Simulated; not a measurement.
# SeS3: a trial structure relaxed, part 4 of 4

Aim: relax SeS3 from this start, anti-K3N type (P6_3/mcm, No. 193), and see where it ends.

DFT PBE, scalar-relativistic, plane waves, PAW. Earlier steps stand in the parts before.

## Step 5: Relaxing cell and atoms

Input file input.yaml:

```yaml
crystal:
  lattice:
    - [5.2710312891, 0.0, 0.0]
    - [-2.6355156445, 4.5648470005, 0.0]
    - [0.0, 0.0, 6.4341726143]
  atoms:
    - { symbol: Se, position: [0.0, 0.0, 0.0] }
    - { symbol: Se, position: [0.0, 0.0, 0.5] }
    - { symbol: S, position: [0.3820198816, 0.0, 0.25] }
    - { symbol: S, position: [0.3820198816, 0.3820198816, 0.75] }
    - { symbol: S, position: [0.0, 0.3820198816, 0.25] }
    - { symbol: S, position: [0.6179801184, 0.0, 0.75] }
    - { symbol: S, position: [0.6179801184, 0.6179801184, 0.25] }
    - { symbol: S, position: [0.0, 0.6179801184, 0.75] }
basis:
  ecutwfc: 420
kpoints:
  mp_grid: { grid: [12, 12, 6] }
hamiltonian:
  xc: pbe
scf:
  occupations: { method: gaussian, width: 0.1 }
output:
  forces: true
  stress: true
  eigenvalues: true
relax:
  adjacent_minimum: "off"
  f_tol: 0.01
  max_steps: 80
  cell: { stress_tol: 0.05 }
```

The run is started by

```
$ dft run input.yaml --threads 1 --pin off --max-ram 2560MiB --backend cpu --events-out ev --progress --plain --runs-dir out
```

Output:

```text
Warning: RAYON_NUM_THREADS=1 ignored (pool sized by the plan → 1); use --threads N
Engine: dft, x86_64-unknown-linux-gnu
Pseudopotentials: kind: paw
Pseudopotential: Se, paw, valence charge 16, recommended cutoff 420 eV (normal), Se.paw
Pseudopotential: S, paw, valence charge 6, recommended cutoff 420 eV (normal), S.paw
Functional definition: PBE
  parameter kappa = 0.804
  parameter beta = 0.06672455060314922
  exchange = pbe_x(kappa = kappa, mu = beta*pi^2/3)
  correlation = pbe_c(beta = beta)
Crystal: 8 atoms, lattice volume = 154.816 Å³
Basis set: ecut = 420 eV, 3039 PW (Γ), exchange–correlation on 72×72×90 points (8 copies of the dense FFT grid, shifted against one another)
Bands: 42, of which v1, the nominal top of the filled ones, is band 34 counted from 1 (33 counted from 0)
Symmetry: 24 space group operations
Space group: P63/mcm (ITA 193), of the structure as read, at distance tolerance 5.4e-5 Å
k-points: 76 of 864
Non-local potential: Se, projectors of the file, l = 0: 2, l = 1: 2, l = 2: 3, l = 3: 1
Non-local potential: S, projectors of the file, l = 0: 2, l = 1: 2, l = 2: 2
PAW form: soft (Blöchl's): semilocal exchange-correlation on the pseudo side does not see the compensation charge
PAW one-centre angular grid: Se, 590 points (default); XC on 64 Gauss nodes
PAW one-centre angular grid: S, 110 points (default); XC on 64 Gauss nodes
Initial density: superposition of atomic densities (neutral atoms: chi_scale 0, normalization atom), corrected by the library's trained network
Initial wavefunctions: pseudopotential atomic-orbital guess
Functional: x = pbe(κ = 0.804, μ = 0.2195149727645171), c = pbe(β = 0.06672455060314922)
SCF iter   1: F=—  HF=-16345.153733 eV  |F-HF|=—  |Δ(HF+E_count)|=         —  Δρ=2.63e-3  dr2=1.23e-2  ethr=1.77e-3  ⟨swp⟩=7.2  Hψ=12891  notcnv=0
preconditioner: auto → Kerker (q_TF=auto, 2.379 Å⁻¹)  [metal: Δε(μ)=0.012 eV  Ē_g=8.151 eV  σ=0.100 eV  W_gap=0.07  n_scr=22 (ndim 8)  ℏωp=20.7 eV  f_vac=0.000  D(μ)=5.24/eV (n_scr^D=40)]
SCF iter   2: F=—  HF=-16345.148568 eV  |F-HF|=—  |Δ(HF+E_count)|=   5.16e-3  Δρ=1.58e-3  dr2=5.61e-3  ethr=1.81e-5  ⟨swp⟩=1.9  Hψ=4328  notcnv=0
SCF iter   3: F=—  HF=-16345.148776 eV  |F-HF|=—  |Δ(HF+E_count)|=   2.08e-4  Δρ=2.76e-4  dr2=9.16e-5  ethr=8.24e-6  ⟨swp⟩=2.0  Hψ=4242  notcnv=0
SCF iter   4: F=—  HF=-16345.148723 eV  |F-HF|=—  |Δ(HF+E_count)|=   5.37e-5  Δρ=1.52e-4  dr2=2.30e-5  ethr=1.35e-7  ⟨swp⟩=2.0  Hψ=5173  notcnv=0
SCF iter   5: F=—  HF=-16345.148733 eV  |F-HF|=—  |Δ(HF+E_count)|=   9.81e-6  Δρ=3.60e-5  dr2=5.60e-6  ethr=3.38e-8  ⟨swp⟩=2.0  Hψ=5630  notcnv=0
SCF iter   6: F=—  HF=-16345.148733 eV  |F-HF|=—  |Δ(HF+E_count)|=   3.07e-7  Δρ=1.66e-5  dr2=6.78e-7  ethr=8.23e-9  ⟨swp⟩=2.0  Hψ=5584  notcnv=0
SCF iter   7: F=-16345.148733 eV  HF=-16345.148733 eV  |F-HF|=1.56e-8  |Δ(HF+E_count)|=   2.30e-7  Δρ=3.94e-6  dr2=3.65e-8  ethr=1.47e-10  ⟨swp⟩=7.6  Hψ=12073  notcnv=0
SCF 1 converged in 7 iterations: F = -16345.148733 eV  dr2 = 3.65e-8
relax step   1: F+E_penalty+E_count = -16345.14873306 eV  Δ(F+E_penalty+E_count) = +0.000e0 eV  max|allowed force component| = 7.810e-3 eV/Å  Δτ_max = 0.0000 Å  P = +0.058 GPa  Ω = 154.816 Å³  (7 SCF iters, dr2 threshold 1.00e-7 eV, accepted)
Crystal: 8 atoms, lattice volume = 154.988 Å³
Initial density: handed on by an earlier stage of this run
Initial wavefunctions: those handed on with the density
iter 1 solved again at ethr=1.85e-8 eV; its pass at ethr=3.10e-3 eV (dr2=1.26e-5 eV) is discarded
SCF iter   1: F=—  HF=-16345.148870 eV  |F-HF|=—  |Δ(HF+E_count)|=         —  Δρ=8.62e-5  dr2=9.83e-6  ethr=1.85e-8  ⟨swp⟩=3.0  Hψ=15323  notcnv=0
preconditioner: auto → Kerker (q_TF=auto, 2.378 Å⁻¹)  [metal: Δε(μ)=0.018 eV  Ē_g=8.149 eV  σ=0.100 eV  W_gap=0.10  n_scr=22 (ndim 8)  ℏωp=20.7 eV  f_vac=0.000  D(μ)=5.25/eV (n_scr^D=40)]
SCF iter   2: F=—  HF=-16345.148826 eV  |F-HF|=—  |Δ(HF+E_count)|=   4.48e-5  Δρ=4.93e-5  dr2=3.88e-6  ethr=1.45e-8  ⟨swp⟩=1.0  Hψ=3192  notcnv=0
SCF iter   3: F=—  HF=-16345.148825 eV  |F-HF|=—  |Δ(HF+E_count)|=   5.73e-7  Δρ=7.77e-6  dr2=1.49e-7  ethr=5.71e-9  ⟨swp⟩=2.1  Hψ=5005  notcnv=0
iter 4 did not close the SCF: its close was put off for the readings that it lacked (scf_convergence_deferred on its scf_iter line)
SCF iter   4: F=-16345.148825 eV  HF=-16345.148825 eV  |F-HF|=1.77e-9  |Δ(HF+E_count)|=   3.84e-9  Δρ=1.51e-6  dr2=6.71e-9  ethr=2.19e-10  ⟨swp⟩=2.1  Hψ=5023  notcnv=0
iter 5 did not close the SCF: its close was put off for the readings that it lacked (scf_convergence_deferred on its scf_iter line)
SCF iter   5: F=-16345.148825 eV  HF=-16345.148825 eV  |F-HF|=5.57e-10  |Δ(HF+E_count)|=   2.81e-9  Δρ=6.16e-7  dr2=7.55e-10  ethr=9.87e-12  ⟨swp⟩=2.3  Hψ=4950  notcnv=0
SCF iter   6: F=-16345.148825 eV  HF=-16345.148825 eV  |F-HF|=8.91e-11  |Δ(HF+E_count)|=  8.00e-10  Δρ=1.68e-7  dr2=6.22e-11  ethr=1.11e-12  ⟨swp⟩=1.0  Hψ=9267  notcnv=0
SCF 2 converged in 6 iterations: F = -16345.148825 eV  dr2 = 6.22e-11
relax step   2: F+E_penalty+E_count = -16345.14882499 eV  Δ(F+E_penalty+E_count) = -9.192e-5 eV  max|allowed force component| = 7.302e-3 eV/Å  Δτ_max = 0.0000 Å  P = +0.007 GPa  Ω = 154.988 Å³  energy of the carried Pulay correction = -6.341e-6 eV  (6 SCF iters, dr2 threshold 4.19e-8 eV, accepted)
Initial wavefunctions: pseudopotential atomic-orbital guess (no wavefunctions were taken with the density)
iter 1 solved again at ethr=1.16e-7 eV; its pass at ethr=3.10e-3 eV (dr2=7.88e-5 eV) is discarded
SCF iter   1: F=—  HF=-16345.148874 eV  |F-HF|=—  |Δ(HF+E_count)|=         —  Δρ=1.24e-6  dr2=9.07e-10  ethr=1.16e-7  ⟨swp⟩=3.0  Hψ=21036  notcnv=0
eigensolver tolerance schedule: the retry pair's looser diagonalisation over-reported the residual by 86801.37 of it (diagonalisation noise at an unbounded share of the residual, at the tolerance the schedule requests for it); recorded, not acted on — ethr = c·dr2/N_el stays at c = 1.0e-1
SCF iter   2: F=—  HF=-16345.148831 eV  |F-HF|=—  |Δ(HF+E_count)|=   4.32e-5  Δρ=6.03e-7  dr2=2.15e-10  ethr=1.33e-12  ⟨swp⟩=3.1  Hψ=8276  notcnv=0
SCF iter   3: F=—  HF=-16345.148831 eV  |F-HF|=—  |Δ(HF+E_count)|=  1.00e-10  Δρ=4.02e-7  dr2=9.94e-11  ethr=1.00e-12  ⟨swp⟩=1.0  Hψ=3192  notcnv=0
iter 4 did not close the SCF: its close was put off for the readings that it lacked (scf_convergence_deferred on its scf_iter line)
SCF iter   4: F=-16345.148831 eV  HF=-16345.148831 eV  |F-HF|=5.46e-12  |Δ(HF+E_count)|=  8.91e-11  Δρ=5.98e-8  dr2=4.77e-12  ethr=1.00e-12  ⟨swp⟩=1.0  Hψ=3192  notcnv=0
iter 5 did not close the SCF: its close was put off for the readings that it lacked (scf_convergence_deferred on its scf_iter line)
SCF iter   5: F=-16345.148831 eV  HF=-16345.148831 eV  |F-HF|=1.82e-12  |Δ(HF+E_count)|=  5.46e-12  Δρ=2.02e-8  dr2=4.76e-13  ethr=1.00e-12  ⟨swp⟩=1.0  Hψ=3192  notcnv=0
iter 6 did not close the SCF: its close was put off for the readings that it lacked (scf_convergence_deferred on its scf_iter line)
SCF iter   6: F=-16345.148831 eV  HF=-16345.148831 eV  |F-HF|=1.82e-12  |Δ(HF+E_count)|=    0.00e0  Δρ=1.25e-8  dr2=1.69e-13  ethr=1.00e-12  ⟨swp⟩=1.0  Hψ=3192  notcnv=0
iter 7 did not close the SCF: its close was put off for the readings that it lacked (scf_convergence_deferred on its scf_iter line)
SCF iter   7: F=-16345.148831 eV  HF=-16345.148831 eV  |F-HF|=3.64e-12  |Δ(HF+E_count)|=    0.00e0  Δρ=5.73e-9  dr2=3.71e-14  ethr=1.00e-12  ⟨swp⟩=1.0  Hψ=3192  notcnv=0
SCF iter   8: F=-16345.148831 eV  HF=-16345.148831 eV  |F-HF|=7.28e-12  |Δ(HF+E_count)|=  1.82e-12  Δρ=1.80e-9  dr2=3.40e-15  ethr=1.00e-12  ⟨swp⟩=1.0  Hψ=6688  notcnv=0
SCF 3 converged in 8 iterations: F = -16345.148831 eV  dr2 = 3.40e-15
relax step   3: F+E_penalty+E_count = -16345.14883126 eV  Δ(F+E_penalty+E_count) = -6.277e-6 eV  max|allowed force component| = 7.303e-3 eV/Å  Δτ_max = 0.0000 Å  P = +0.007 GPa  Ω = 154.988 Å³  stress off target by 8.02e-3 GPa  SCF on the basis re-selected at this cell (its energy is not comparable with the rows above)  (8 SCF iters)
basis re-selected at this cell: Δ(F+E_penalty+E_count) = -6.277e-6 eV, ΔP = -0.000 GPa vs the last step (what re-selecting the basis moved, of the pressure what is left beyond the Pulay correction that the steps carried, after the strain that the cell walked since its last selection, with what the two solves' SCF thresholds leave and, on support functions, any second-order correction that the steps lacked; it is no measure of the basis error at this ecutwfc). This SCF's stress stands 8.02e-3 GPa from its target on what of the cell is left free (relax.cell.stress_tol is 5.00e-2 GPa) and its largest allowed force component is 7.30e-3 eV/Å (relax.f_tol is 1.00e-2 eV/Å): within both
SCF converged after 8 iterations
Free energy (F): -16345.148831 eV
Harris-Foulkes:  -16345.148831 eV  (|F-HF|=7.28e-12)
Internal energy: -16345.122570 eV  (E = F + TS)
E sigma→0 (E₀):  -16345.135701 eV
Entropy (-TS):   -0.026261 eV (-3.283 meV/atom)
Fermi energy:    7.880391 eV
--- Per-component energies (eV) ---
  E_band       = -766.950583
  E_kinetic    = 855.136087
  E_local      = -6106.273998  (includes V_loc(G=0)·N_el)
  E_nonlocal   = -1008.016831
  E_hartree    = 2900.781233
  E_xc         = -781.717693
  E_vxc        = -708.832171  (∫ρ·V_xc dr)
  E_paw        = -7427.919002  (= ΣΔE_a)
  E_vpaw       = 399.475094  (= ΣTr[D̂ρ^β])
  E_aug_tail   = -0.001227  (compensation charges beyond the density's cutoff)
  E_ewald      = -4777.111138
  E_smearing   = -0.026261  (= −TS)
  E_closure    = 0.000000  (closes the sum)
  Σ components = -16345.148831   (vs F -16345.148831, Δ=0.00e0)
--- Forces (eV/Å), atoms counted from 1 ---
  atom   1  Se    -0.00000000    -0.00000000     0.00000000
  atom   2  Se     0.00000000    -0.00000000    -0.00000000
  atom   3  S      0.00730257    -0.00000000    -0.00000000
  atom   4  S      0.00365128     0.00632421     0.00000000
  atom   5  S     -0.00365128     0.00632421    -0.00000000
  atom   6  S     -0.00730257     0.00000000     0.00000000
  atom   7  S     -0.00365128    -0.00632421    -0.00000000
  atom   8  S      0.00365128    -0.00632421     0.00000000
  max |Σ_I F_I| component: 2.69e-17 eV/Å
--- Stress (GPa, compression-positive) ---
        0.008019      -0.000000      -0.000000
       -0.000000       0.008019       0.000000
       -0.000000       0.000000       0.004223
  P = ⅓ Tr σ = 0.0068 GPa (0.068 kbar)
--- Band table (eV; the first three rows and the last of 76) ---
  k-point 0: bands = ["-41.6783", "-41.6783", "-41.6781", "-41.6781", "-41.6773", "-41.6727", "-41.6727", "-41.6721", "-41.6713", "-41.6713", "-8.7688", "-6.2306", "-6.0323", "-3.8847", "-3.8764", "-3.8764", "-3.7712", "-3.7712", "1.7000", "2.1878", "2.1878", "2.8131", "3.2366", "3.2366", "3.5557", "3.6489", "3.6489", "4.2073", "4.5457", "5.6081", "5.6081", "7.3500", "8.7855", "8.7855", "9.2363", "9.2363", "9.4924", "10.1752", "10.1752", "10.1992", "10.1992", "11.1682"]
  k-point 1: bands = ["-41.6783", "-41.6783", "-41.6781", "-41.6781", "-41.6770", "-41.6726", "-41.6726", "-41.6724", "-41.6714", "-41.6714", "-8.6878", "-6.8685", "-5.3843", "-3.9104", "-3.8665", "-3.8665", "-3.7752", "-3.7752", "1.6777", "2.1487", "2.1487", "2.7835", "2.7835", "2.8561", "3.4975", "3.9821", "4.2555", "4.2555", "4.5143", "5.7457", "5.7457", "7.6071", "8.6910", "8.6910", "9.2111", "9.2111", "9.4253", "9.9561", "9.9561", "10.0302", "10.0302", "11.1120"]
  k-point 2: bands = ["-41.6782", "-41.6782", "-41.6781", "-41.6781", "-41.6760", "-41.6734", "-41.6723", "-41.6723", "-41.6717", "-41.6717", "-8.4469", "-7.5184", "-4.7355", "-4.0153", "-3.8413", "-3.8413", "-3.7884", "-3.7884", "1.7721", "2.0956", "2.0956", "2.3640", "2.3640", "2.9778", "3.0001", "3.3462", "5.0875", "5.0875", "5.2843", "5.9684", "5.9684", "7.2431", "8.4769", "8.4769", "8.9913", "8.9913", "9.6204", "9.6204", "9.7503", "9.7503", "9.8639", "10.9172"]
  k-point 75: bands = ["-41.6782", "-41.6782", "-41.6782", "-41.6782", "-41.6747", "-41.6747", "-41.6720", "-41.6720", "-41.6720", "-41.6720", "-7.4287", "-7.4287", "-5.2051", "-5.2051", "-5.2051", "-5.2051", "-2.8427", "-2.8427", "2.6480", "2.6480", "2.7487", "2.7487", "2.7487", "2.7487", "4.4088", "4.4088", "4.4088", "4.4088", "7.0135", "7.0135", "7.0135", "7.0135", "7.0157", "7.0157", "8.1752", "8.1752", "9.6064", "9.6064", "9.8900", "9.8900", "9.8900", "9.8900"]
--- Relaxed structure (2 steps of the walk, 2 accepted, 1 SCFs on fresh bases) ---
  F+E_penalty+E_count = -16345.14883126 eV   max|allowed force component| = 7.303e-3 eV/Å   (the final SCF, on the basis selected at the relaxed cell)
  cell:  # Å, volume = 154.9881 Å³
    - [5.269706435967338, -2.88601914573404e-11, 0.0]
    - [-2.634853217958675, 4.563699644048499, 0.0]
    - [0.0, 0.0, 6.444584610693951]
  atoms:
    - { symbol: Se, position: [-2.15291640051523e-23, 2.7833340761195515e-22, 1.364126362826005e-37] }
    - { symbol: Se, position: [-2.15291640051523e-23, 2.7833340761195515e-22, 0.5000000000000001] }
    - { symbol: S, position: [0.382025700932733, 9.108276364103187e-23, 0.25000000000000006] }
    - { symbol: S, position: [0.38202570093273297, 0.382025700932733, 0.7500000000000001] }
    - { symbol: S, position: [0.0, 0.382025700932733, 0.25000000000000006] }
    - { symbol: S, position: [0.6179742990672671, 4.655823236258796e-22, 0.7500000000000001] }
    - { symbol: S, position: [0.6179742990672672, 0.6179742990672673, 0.25000000000000006] }
    - { symbol: S, position: [5.551115123125783e-17, 0.6179742990672673, 0.7500000000000001] }
```

It took 1.9 min on 1 thread of Intel Xeon Platinum 8259CL at 2.50GHz (Skylake/Cascade Lake), shared host; peak memory 0.7 GiB.

Step by step:

```csv
step,E - E(step 1) (eV/cell),largest force component (eV/Å),pressure (GPa),volume (Å³)
1,0.0000,0.0078,0.06,154.82
2,-0.0001,0.0073,0.01,154.99
3,-0.0001,0.0073,0.01,154.99
```

Step 1 is the start. Step 3 repeats the geometry before it on a plane-wave basis chosen anew for that cell, so its energy need not be comparable with the rows above.

|  | before | after | change |
| --- | --- | --- | --- |
| a (Å) | 5.271 | 5.270 | 0.0 % |
| b (Å) | 5.271 | 5.270 | 0.0 % |
| c (Å) | 6.434 | 6.445 | +0.2 % |
| volume (Å³/atom) | 19.35 | 19.37 | +0.1 % |
| shortest distance (Å) | 2.577 | 2.578 | 0.0 % |
| space group (0.01 Å) | P6_3/mcm | P6_3/mcm | same |

The run keeps the 24 symmetry operations of the start, so it could not have lowered the symmetry.

## Step 6: Changed: ecutrho_ratio 12

input.yaml, as its differences from that of step 5:

```diff
@@ -16,2 +16,3 @@
   ecutwfc: 420
+  ecutrho_ratio: 12
 kpoints:
@@ -24,4 +25,4 @@
   forces: true
+  eigenvalues: true
   stress: true
-  eigenvalues: true
 relax:
```

The run is started by

```
$ dft run input.yaml --threads 1 --pin off --max-ram 2560MiB --backend cpu --events-out ev --progress --plain --runs-dir out
```

Output, shortened:

```text
Warning: RAYON_NUM_THREADS=1 ignored (pool sized by the plan → 1); use --threads N
[...]
Pseudopotentials: kind: paw
Pseudopotential: Se, paw, valence charge 16, recommended cutoff 420 eV (normal), Se.paw
Pseudopotential: S, paw, valence charge 6, recommended cutoff 420 eV (normal), S.paw
Functional definition: PBE
[...]
Crystal: 8 atoms, lattice volume = 154.816 Å³
[...]
    - { symbol: Se, position: [-8.034793390516021e-23, -5.015167163123997e-34, 0.5] }
    - { symbol: S, position: [0.3820257386872753, -1.3158876426198794e-22, 0.25] }
    - { symbol: S, position: [0.3820257386872753, 0.3820257386872752, 0.75] }
    - { symbol: S, position: [8.326672684688674e-17, 0.38202573868727524, 0.25] }
    - { symbol: S, position: [0.6179742613127248, 1.315895720555549e-22, 0.75] }
    - { symbol: S, position: [0.6179742613127248, 0.6179742613127248, 0.25] }
    - { symbol: S, position: [5.551115123125783e-17, 0.6179742613127249, 0.75] }
```

Wall time 1.8 min (1 thread of Intel Xeon Platinum 8259CL at 2.50GHz (Skylake/Cascade Lake), shared host); peak memory 0.94 GiB.

| run | ending | energy change | pressure (GPa) | gap (eV) | force (eV/Å) | cycles | time |
| --- | --- | --- | --- | --- | --- | --- | --- |
| step 5 | converged | 0 | 0.0 | 0.00 | 0.01 | - | 1.9 min |
| variant | converged | 0.0 meV/atom | 0.0 | 0.00 | 0.01 | - | 1.8 min |

Changing the numerical grids leaves the energy as it was (0.0 meV/atom).

## Step 7: Results

The summary covers parts 1 to 4. Changes of volume or cell count from the first structure of part 1.

Formation energies count from the elements, computed with the same settings in runs not shown here.

```
                          quantity                                                                       value
                              cell  a = 5.270 Å, b = 5.270 Å, c = 6.445 Å, α = 90.00°, β = 90.00°, γ = 120.00°
                       space group                                                          P6_3/mcm (No. 193)
                            volume                                                               19.37 Å³/atom
                   gap on the mesh                                                                none (metal)
formation energy from the elements                                                              +0.672 eV/atom
```

What this shows: The space group stayed P6_3/mcm, and from the first guess the volume went from 30.06 to 19.37 Å³/atom. The formation energy of +0.67 eV/atom is positive, so the elements lie lower than this structure; another structure of the compound can lie lower. Spin polarisation is off in the runs that give these values; a magnetic solution could lie lower.
